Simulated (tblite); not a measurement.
# GFN2-xTB run of SnH3SeF (SMILES [F][SnH2][SeH])

Wanted: vibrational wavenumbers of SnH3SeF. The job is set up through a Python script.

Program for the calculation: tblite 0.8.0.

16 further runs of the same task are left out: 16 set aside as unsound or not needed.

## 1. The structure to begin with

SnH3SeF: 6 atoms, total charge 0, spin state singlet. As SMILES, `[F][SnH2][SeH]`. Geometry: optimised at GFN2-xTB. This is one conformer, not always the lowest.

Bond lengths: F1–Sn2 1.962 Å, Sn2–Se3 2.497 Å, Sn2–H4 1.716 Å, Sn2–H5 1.716 Å, Se3–H6 1.438 Å. Angles: F1–Sn2–Se3 100.8°, F1–Sn2–H4 101.5°, F1–Sn2–H5 101.5°, Se3–Sn2–H4 118.9°, Se3–Sn2–H5 118.8°, Sn2–Se3–H6 91.1°, H4–Sn2–H5 111.0°.

## 2. The harmonic vibrations at GFN2-xTB

File geom.xyz:

```xyz
6

F     -1.628477     0.109195    -0.668078
Sn     0.307905    -0.170783    -0.527594
Se     0.677936     0.313111     1.893511
H      0.462150    -1.786868    -1.083756
H      0.899977     0.940622    -1.693486
H     -0.719481     0.594724     2.079391
```

File calc.py:

```python
# GFN2-xTB harmonic vibrations
import json
import numpy as np
from tblite.interface import Calculator
from tblite.interface import symbols_to_numbers
from ase.data import atomic_masses

symbols = list(map(str, np.loadtxt("geom.xyz", skiprows=2, usecols=0, dtype=str, ndmin=1)))
numbers = np.array(symbols_to_numbers(symbols))
positions = np.loadtxt("geom.xyz", skiprows=2, usecols=(1, 2, 3), ndmin=2) / 0.5291772

tb = Calculator("GFN2-xTB", numbers, positions, charge=0, uhf=0)
tb.set("verbosity", 0)
tb.set("accuracy", 0.01)
sp = tb.singlepoint()
h = 0.005  # bohr
n = positions.size
H, D = np.zeros((n, n)), np.zeros((n, 3))
for a in range(n):
    g, d = [], []
    for sign in (1, -1):
        x = positions.ravel().copy()
        x[a] += sign * h
        tb.update(x.reshape(-1, 3))
        y = tb.singlepoint()
        g.append(y.get('gradient').ravel())
        d.append(y.get('dipole'))
    H[a], D[a] = (g[0] - g[1]) / (2 * h), (d[0] - d[1]) / (2 * h)
mass = np.repeat(atomic_masses[numbers], 3)
H = (H + H.T) / 2 / np.sqrt(np.outer(mass, mass))
# project out translations and rotations
com = positions - atomic_masses[numbers] @ positions / atomic_masses[numbers].sum()
T = [np.tile(v, len(numbers)) for v in np.eye(3)] + [np.cross(com, v).ravel() for v in np.eye(3)]
U, sv, _ = np.linalg.svd((np.array(T) * np.sqrt(mass)).T)
Q = U[:, (sv > 1e-3 * sv.max()).sum():]
w, V = np.linalg.eigh(Q.T @ H @ Q)
freq = np.sign(w) * np.sqrt(np.abs(w)) * 5140.487
inten = (((Q @ V).T / np.sqrt(mass)) @ D) ** 2
inten = inten.sum(axis=1) * 974.88
print(f"E = {sp.get('energy'):.8f} Eh, max gradient {np.abs(sp.get('gradient')).max():.2e} Eh/bohr")
print("mode   frequency/cm^-1   IR/(km/mol)")
for i, (v, s) in enumerate(zip(freq, inten), 1):
    print(f"{i:4d} {v:14.2f} {s:14.3f}")
zpe = freq[freq > 0].sum() / 2 / 219474.63
print(f"imaginary modes: {(freq < -10).sum()}, zero-point energy {zpe:.6f} Eh = {zpe * 2625.4996:.4f} kJ/mol")
out = {k: np.asarray(sp.get(k)).tolist() for k in ("energy", "gradient", "charges", "dipole", "orbital-energies", "orbital-occupations")}
out.update(symbols=symbols, positions=(positions * 0.529177210903).tolist(), frequencies=freq.tolist(), intensities=inten.tolist(), zpe=zpe)
json.dump(out, open("results.json", "w"))
```

On the command line:

```sh
python calc.py
```

Log:

```text
E = -11.57202891 Eh, max gradient 1.81e-05 Eh/bohr
mode   frequency/cm^-1   IR/(km/mol)
   1         103.27         10.767
   2         128.73         34.192
   3         218.35          3.676
   4         296.64         50.337
   5         379.49          4.310
   6         392.90         80.946
   7         474.25        206.443
   8         571.90         48.907
   9         618.12        457.079
  10        1332.22        324.813
  11        1530.22        676.292
  12        2073.82        252.812
imaginary modes: 0, zero-point energy 0.018499 Eh = 48.5678 kJ/mol
```

Wall time 0.28 s (1 thread of Intel Xeon at 2.70GHz, shared host).

## 3. Summary of results

At GFN2-xTB:

| quantity | value |
| --- | --- |
| total energy | -11.57203 Eh |
| dipole moment | 2.53 D |
| HOMO energy | -11.02 eV |
| LUMO energy | -8.18 eV |
| HOMO–LUMO gap | 2.84 eV |
| largest force on an atom | 0.001 eV/Å |
| lowest harmonic wavenumber | 103 cm⁻¹ |
| highest harmonic wavenumber | 2074 cm⁻¹ |
| zero-point energy | 48.6 kJ/mol |

**Reading.** All 12 modes are real, so the shape is a minimum at this level. Mulliken charges run from -0.35 on F1 to +0.32 on Sn2.
